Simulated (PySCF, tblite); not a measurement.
# FeSO3: changes of charge, part 3 of 3

tblite 0.8.0 and PySCF 2.14.0. Atoms count from 0. The steps go on from the part before.

### Step 16. Single point (FeSO₃− (doublet)): wB97M-D3(BJ)/def2-SVP

Geometry: BP86-D3(BJ)/ma-def2-SVP, that of another charge or spin state.

What the job is given:

```
{"job": {"kind": "sp", "xc": "wB97M", "basis": "def2-SVP", "d3": "d3bj", "grid": 3}, "charge": -1, "multiplicity": 2}
Fe     0.047225     0.081708     0.029389
O      0.023846     0.032400     1.625520
O      1.552323     0.084812    -0.497948
O     -0.724650     1.376612    -0.497470
S     -0.881360    -1.569727    -0.694332
```

Output:

```text
final grid: 82032 points
cycle   1  E = -1887.1416615865  dE =  3.667e-06  |g| = 3.946e-03  |ddm| = 2.000e-03
cycle   2  E = -1887.1415902663  dE =  7.132e-05  |g| = 1.668e-02  |ddm| = 7.649e-03
cycle   3  E = -1887.1416660275  dE = -7.576e-05  |g| = 3.330e-04  |ddm| = 6.189e-03
cycle   4  E = -1887.1416661200  dE = -9.249e-08  |g| = 1.974e-04  |ddm| = 2.789e-04
cycle   5  E = -1887.1416666265  dE = -5.065e-07  |g| = 1.573e-04  |ddm| = 1.870e-03
cycle   6  E = -1887.1416670130  dE = -3.865e-07  |g| = 1.487e-04  |ddm| = 1.815e-03
cycle   7  E = -1887.1416672078  dE = -1.948e-07  |g| = 1.180e-04  |ddm| = 1.055e-03
cycle   8  E = -1887.1416674229  dE = -2.151e-07  |g| = 1.087e-04  |ddm| = 1.228e-03
cycle   9  E = -1887.1416675827  dE = -1.598e-07  |g| = 1.043e-04  |ddm| = 9.054e-04
cycle  10  E = -1887.1416677826  dE = -1.998e-07  |g| = 1.020e-04  |ddm| = 1.149e-03
cycle  11  E = -1887.1416679449  dE = -1.624e-07  |g| = 1.026e-04  |ddm| = 9.317e-04
...
cycle  37  E = -1887.1416453796  dE =  8.671e-07  |g| = 8.881e-05  |ddm| = 8.878e-03
cycle  38  E = -1887.1416423817  dE =  2.998e-06  |g| = 1.225e-04  |ddm| = 3.615e-02
cycle  39  E = -1887.1416410643  dE =  1.317e-06  |g| = 1.685e-04  |ddm| = 2.161e-02
cycle  40  E = -1887.1416409617  dE =  1.026e-07  |g| = 1.426e-04  |ddm| = 2.713e-03
cycle  41  E = -1887.1416398254  dE =  1.136e-06  |g| = 1.712e-04  |ddm| = 2.972e-02
cycle  42  E = -1887.1416398064  dE =  1.896e-08  |g| = 3.036e-05  |ddm| = 2.671e-03
cycle  43  E = -1887.1416394207  dE =  3.857e-07  |g| = 2.205e-04  |ddm| = 2.480e-02
cycle  44  E = -1887.1416395055  dE = -8.478e-08  |g| = 8.151e-05  |ddm| = 5.895e-03
cycle  45  E = -1887.1416395587  dE = -5.320e-08  |g| = 1.879e-05  |ddm| = 4.544e-03
cycle  46  E = -1887.1416395538  dE =  4.878e-09  |g| = 2.920e-05  |ddm| = 4.077e-04
converged SCF energy = -1887.1416395538
```

It took 4.2 min on 1 thread of Arm Neoverse V1, shared host; peak memory 0.84 GiB.

### Step 17. Single point (FeSO3): wB97M-D3(BJ)/def2-SVP

Geometry: BP86-D3(BJ)/ma-def2-SVP, that of another charge or spin state.

What the job is given:

```
{"job": {"kind": "sp", "xc": "wB97M", "basis": "def2-SVP", "d3": "d3bj", "grid": 3}, "charge": 0, "multiplicity": 1}
Fe     0.054936     0.103242     0.047203
O     -0.029188    -0.012201     1.662101
O      1.588943     0.101679    -0.477144
O     -0.739211     1.402287    -0.513178
S     -0.860975    -1.582671    -0.802754
```

Output:

```text
coarse grid: 29312 points
cycle   1  E = -1877.0172332599  dE =  8.441e+00  |g| = 5.192e+00  |ddm| = 3.510e+00
cycle   2  E = -1856.7893276334  dE =  2.023e+01  |g| = 9.534e+00  |ddm| = 1.441e+01
cycle   3  E = -1877.3699850637  dE = -2.058e+01  |g| = 6.176e+00  |ddm| = 1.172e+01
cycle   4  E = -1882.0988095400  dE = -4.729e+00  |g| = 5.206e+00  |ddm| = 2.636e+00
cycle   5  E = -1879.6863111995  dE =  2.412e+00  |g| = 5.295e+00  |ddm| = 3.384e+00
cycle   6  E = -1883.4043417521  dE = -3.718e+00  |g| = 4.464e+00  |ddm| = 2.215e+00
cycle   7  E = -1883.1992099569  dE =  2.051e-01  |g| = 4.759e+00  |ddm| = 2.087e+00
cycle   8  E = -1883.9658361878  dE = -7.666e-01  |g| = 4.237e+00  |ddm| = 1.725e+00
cycle   9  E = -1883.9819083703  dE = -1.607e-02  |g| = 4.235e+00  |ddm| = 2.792e-01
cycle  10  E = -1875.9449184582  dE =  8.037e+00  |g| = 5.731e+00  |ddm| = 5.132e+00
cycle  11  E = -1881.2568060310  dE = -5.312e+00  |g| = 5.281e+00  |ddm| = 5.580e+00
...
cycle  57  E = -1886.9353066397  dE = -1.765e-05  |g| = 1.134e-03  |ddm| = 2.775e-02
cycle  58  E = -1886.9353271006  dE = -2.046e-05  |g| = 9.318e-04  |ddm| = 3.482e-02
cycle  59  E = -1886.9353419941  dE = -1.489e-05  |g| = 8.230e-04  |ddm| = 3.716e-02
cycle  60  E = -1886.9353491776  dE = -7.184e-06  |g| = 6.196e-04  |ddm| = 2.028e-02
cycle  61  E = -1886.9353525430  dE = -3.365e-06  |g| = 7.967e-04  |ddm| = 2.363e-02
cycle  62  E = -1886.9353532800  dE = -7.370e-07  |g| = 6.145e-04  |ddm| = 8.039e-03
cycle  63  E = -1886.9353534394  dE = -1.594e-07  |g| = 4.381e-04  |ddm| = 4.971e-03
cycle  64  E = -1886.9353535912  dE = -1.517e-07  |g| = 1.957e-04  |ddm| = 4.075e-03
cycle  65  E = -1886.9353536116  dE = -2.049e-08  |g| = 8.556e-05  |ddm| = 7.657e-04
cycle  66  E = -1886.9353536021  dE =  9.552e-09  |g| = 9.491e-05  |ddm| = 2.068e-03
converged SCF energy = -1886.9353536021
```

Wall time 19 s (1 thread of Arm Neoverse V1, shared host).

### Step 18. Single point (FeSO₃− (doublet)): wB97M-D3(BJ)/def2-SVP

Geometry: BP86-D3(BJ)/ma-def2-SVP.

What the job is given:

```
{"job": {"kind": "sp", "xc": "wB97M", "basis": "def2-SVP", "d3": "d3bj", "grid": 3}, "charge": -1, "multiplicity": 2}
Fe     0.054936     0.103242     0.047203
O     -0.029188    -0.012201     1.662101
O      1.588943     0.101679    -0.477144
O     -0.739211     1.402287    -0.513178
S     -0.860975    -1.582671    -0.802754
```

Output:

```text
final grid: 82032 points
cycle   1  E = -1887.1447759679  dE = -1.488e-07  |g| = 2.551e-04  |ddm| = 6.568e-04
cycle   2  E = -1887.1447759394  dE =  2.847e-08  |g| = 6.762e-04  |ddm| = 6.231e-04
cycle   3  E = -1887.1447760834  dE = -1.439e-07  |g| = 2.098e-04  |ddm| = 3.259e-04
cycle   4  E = -1887.1447761147  dE = -3.135e-08  |g| = 1.248e-04  |ddm| = 1.681e-04
cycle   5  E = -1887.1447762485  dE = -1.337e-07  |g| = 7.693e-05  |ddm| = 9.314e-04
cycle   6  E = -1887.1447763200  dE = -7.152e-08  |g| = 6.216e-05  |ddm| = 7.556e-04
cycle   7  E = -1887.1447763462  dE = -2.620e-08  |g| = 6.347e-05  |ddm| = 3.501e-04
cycle   8  E = -1887.1447763746  dE = -2.843e-08  |g| = 4.143e-05  |ddm| = 4.212e-04
cycle   9  E = -1887.1447764082  dE = -3.360e-08  |g| = 3.451e-05  |ddm| = 5.587e-04
cycle  10  E = -1887.1447764242  dE = -1.597e-08  |g| = 3.209e-05  |ddm| = 2.952e-04
cycle  11  E = -1887.1447764415  dE = -1.729e-08  |g| = 3.069e-05  |ddm| = 3.300e-04
cycle  12  E = -1887.1447764548  dE = -1.335e-08  |g| = 3.281e-05  |ddm| = 2.588e-04
cycle  13  E = -1887.1447764621  dE = -7.318e-09  |g| = 3.083e-05  |ddm| = 1.427e-04
converged SCF energy = -1887.1447764621
```

It took 2.8 min on 1 thread of Arm Neoverse V1, shared host.

### Step 19. Single point (FeSO3): wB97M-D3(BJ)/def2-SVP in dichloromethane

Geometry: BP86-D3(BJ)/ma-def2-SVP.

What the job is given:

```
{"job": {"kind": "sp", "xc": "wB97M", "basis": "def2-SVP", "d3": "d3bj", "grid": 3, "solvent": "dichloromethane"}, "charge": 0, "multiplicity": 1}
Fe     0.047225     0.081708     0.029389
O      0.023846     0.032400     1.625520
O      1.552323     0.084812    -0.497948
O     -0.724650     1.376612    -0.497470
S     -0.881360    -1.569727    -0.694332
```

Output:

```text
final grid: 82032 points
cycle   1  E = -1886.9504753884  dE =  2.469e-04  |g| = 5.984e-02  |ddm| = 9.973e-02
cycle   2  E = -1886.9479013819  dE =  2.574e-03  |g| = 1.193e-01  |ddm| = 1.519e-01
cycle   3  E = -1886.9509313999  dE = -3.030e-03  |g| = 5.540e-02  |ddm| = 1.059e-01
cycle   4  E = -1886.9513168711  dE = -3.855e-04  |g| = 4.605e-03  |ddm| = 1.831e-02
cycle   5  E = -1886.9513247423  dE = -7.871e-06  |g| = 2.571e-03  |ddm| = 5.902e-03
cycle   6  E = -1886.9513292447  dE = -4.502e-06  |g| = 1.564e-03  |ddm| = 5.032e-03
cycle   7  E = -1886.9513314539  dE = -2.209e-06  |g| = 9.266e-04  |ddm| = 3.207e-03
cycle   8  E = -1886.9513353084  dE = -3.855e-06  |g| = 2.800e-04  |ddm| = 9.859e-03
cycle   9  E = -1886.9513357549  dE = -4.465e-07  |g| = 1.005e-04  |ddm| = 3.966e-03
cycle  10  E = -1886.9513357774  dE = -2.249e-08  |g| = 5.697e-05  |ddm| = 5.173e-04
cycle  11  E = -1886.9513357859  dE = -8.537e-09  |g| = 6.822e-05  |ddm| = 2.912e-04
converged SCF energy = -1886.9513357859
```

It took 5.2 s on 1 thread of Arm Neoverse V1, shared host.

### Step 20. Single point (FeSO3− (doublet)): wB97M-D3(BJ)/def2-SVP in dichloromethane

Geometry: BP86-D3(BJ)/ma-def2-SVP.

What the job is given:

```
{"job": {"kind": "sp", "xc": "wB97M", "basis": "def2-SVP", "d3": "d3bj", "grid": 3, "solvent": "dichloromethane"}, "charge": -1, "multiplicity": 2}
Fe     0.054936     0.103242     0.047203
O     -0.029188    -0.012201     1.662101
O      1.588943     0.101679    -0.477144
O     -0.739211     1.402287    -0.513178
S     -0.860975    -1.582671    -0.802754
```

Output:

```text
final grid: 82032 points
cycle   1  E = -1887.2244784681  dE = -6.765e-04  |g| = 1.670e-02  |ddm| = 7.036e-02
cycle   2  E = -1887.2244207317  dE =  5.774e-05  |g| = 2.663e-02  |ddm| = 3.276e-02
cycle   3  E = -1887.2245231443  dE = -1.024e-04  |g| = 2.140e-02  |ddm| = 1.896e-02
cycle   4  E = -1887.2246593574  dE = -1.362e-04  |g| = 4.712e-03  |ddm| = 1.025e-02
cycle   5  E = -1887.2246778475  dE = -1.849e-05  |g| = 3.034e-03  |ddm| = 5.952e-03
cycle   6  E = -1887.2246924875  dE = -1.464e-05  |g| = 1.721e-03  |ddm| = 5.382e-03
cycle   7  E = -1887.2247101251  dE = -1.764e-05  |g| = 1.440e-03  |ddm| = 8.181e-03
cycle   8  E = -1887.2247310485  dE = -2.092e-05  |g| = 8.599e-04  |ddm| = 1.426e-02
cycle   9  E = -1887.2247374846  dE = -6.436e-06  |g| = 6.970e-04  |ddm| = 7.477e-03
cycle  10  E = -1887.2247388507  dE = -1.366e-06  |g| = 5.811e-04  |ddm| = 2.103e-03
cycle  11  E = -1887.2247417652  dE = -2.915e-06  |g| = 2.593e-04  |ddm| = 6.014e-03
cycle  12  E = -1887.2247424301  dE = -6.649e-07  |g| = 1.327e-04  |ddm| = 2.831e-03
cycle  13  E = -1887.2247425896  dE = -1.595e-07  |g| = 8.950e-05  |ddm| = 1.291e-03
cycle  14  E = -1887.2247426317  dE = -4.214e-08  |g| = 9.579e-05  |ddm| = 4.325e-04
cycle  15  E = -1887.2247426655  dE = -3.374e-08  |g| = 8.114e-05  |ddm| = 6.438e-04
cycle  16  E = -1887.2247426837  dE = -1.828e-08  |g| = 5.433e-05  |ddm| = 2.739e-04
cycle  17  E = -1887.2247426994  dE = -1.570e-08  |g| = 4.028e-05  |ddm| = 2.538e-04
cycle  18  E = -1887.2247427167  dE = -1.722e-08  |g| = 3.494e-05  |ddm| = 3.002e-04
cycle  19  E = -1887.2247427317  dE = -1.508e-08  |g| = 3.466e-05  |ddm| = 2.611e-04
cycle  20  E = -1887.2247427392  dE = -7.405e-09  |g| = 3.343e-05  |ddm| = 1.282e-04
converged SCF energy = -1887.2247427392
```

Wall time 16 s (1 thread of Arm Neoverse V1, shared host).

### Step 21. Changes of charge: wB97M-D3(BJ)/def2-SVP

This step combines the energies above: geometries from BP86-D3(BJ)/ma-def2-SVP, zero-point and thermal terms from GFN2-xTB.

What the job is given:

```
{"job": {"kind": "rx", "dirs": [-1], "deep": 3, "geom": {"xc": "BP86", "basis": "ma-def2-SVP", "d3": "d3bj", "grid": 1}, "level": {"xc": "wB97M", "basis": "def2-SVP", "d3": "d3bj", "grid": 3, "solvents": ["dichloromethane"]}}, "charge": 0, "multiplicity": 1}
Fe     0.047225     0.081708     0.029389
O      0.023846     0.032400     1.625520
O      1.552323     0.084812    -0.497948
O     -0.724650     1.376612    -0.497470
S     -0.881360    -1.569727    -0.694332
```

Output (the driver's rows laid out field by field):

```text
ionisation and electron attachment, wB97M-D3(BJ)/def2-SVP // BP86-D3(BJ)/ma-def2-SVP

row 1
  change                  reduction
  charge                  -1
  multiplicity            2
  vertical_ev             5.2452
  vertical_s2             1.699
  formula                 FeO3S
  kept                    yes
  pieces                  1
  point_group             C3v
  adiabatic_electronic_ev 5.3305
  adiabatic_ev            5.3912
  free_energy_ev          5.426
  s2                      1.766
  bonds_moved             0 4 2.028 2.098; 0 2 1.595 1.621; 0 3 1.597 1.622; 0 1 1.597 1.621
  spin_on                 0 Fe 1.057; 4 S -1.04; 2 O 0.394; 3 O 0.393
  charge_moved            4 S -0.267; 1 O -0.262; 3 O -0.252; 2 O -0.252
  vertical_back_ev        5.6987
  relaxation_parent_ev    0.3682
  relaxation_ion_ev       0.0854
  reorganisation_ev       0.4536
  solution                solvent dichloromethane, absolute_potential_v 7.5353, solvation_parent_kj -6.44, solvation_ion_kj -209.95
```

Run time: 7.9 min. Hardware: 1 thread of Arm Neoverse V1, shared host.

Energy taken up on oxidation, or given off on reduction (eV; adiabatic with zero-point energy):

```
                    change  product  vertical  adiabatic  free energy  reorganisation  ⟨S²⟩
reduction (multiplicity 2)    FeO3S      5.25       5.39         5.43            0.45  1.77
```

On reduction to multiplicity 2 charge changes most on S4 (-0.27 e), O1 (-0.26 e), O3 (-0.25 e); the spin sits on Fe0 (1.06), S4 (-1.04), O2 (0.39); the bond Fe0–S4 goes from 2.028 to 2.098 Å; the absolute potential is 7.54 V in dichloromethane.

### Step 22. What came out

The summary covers parts 1 to 3.

```
                                   quantity                                value
  strongest single infrared mode (GFN2-xTB)                 975 cm⁻¹, 202 km/mol
               zero-point energy (GFN2-xTB)                         8.0 kcal/mol
                                point group                                  C3v
       rotational constants (main isotopes)                 4.61, 2.70, 2.70 GHz
electron affinity (PBE0-D3(BJ)/ma-def2-SVP)  vertical 5.15 eV, adiabatic 5.32 eV
  electron affinity (wB97M-D3(BJ)/def2-SVP)  vertical 5.25 eV, adiabatic 5.39 eV
```

**Reading.** No mode is imaginary among the 9: a minimum at this level. The strongest single mode, at 975 cm⁻¹, moves mainly O1, O3 and O2. GFN2-xTB is a fitted tight-binding method: band positions and strengths are rough. Its intensities can rank the bands wrongly. Relaxing lowered the energy by 1.210 eV in 9 steps; the close pair that moved most is Fe0–O1, from 1.482 to 1.597 Å (BP86/ma-def2-SVP). No frequency check was run at this level, so the end point may be a saddle. In steps 6, 11, 13, 16, 18, 20 the state is spin-contaminated. At PBE0-D3(BJ)/ma-def2-SVP, relaxation with the zero-point term after reduction moves the energy given off from 5.15 eV (vertical) to 5.32 eV (adiabatic, with zero-point energy).
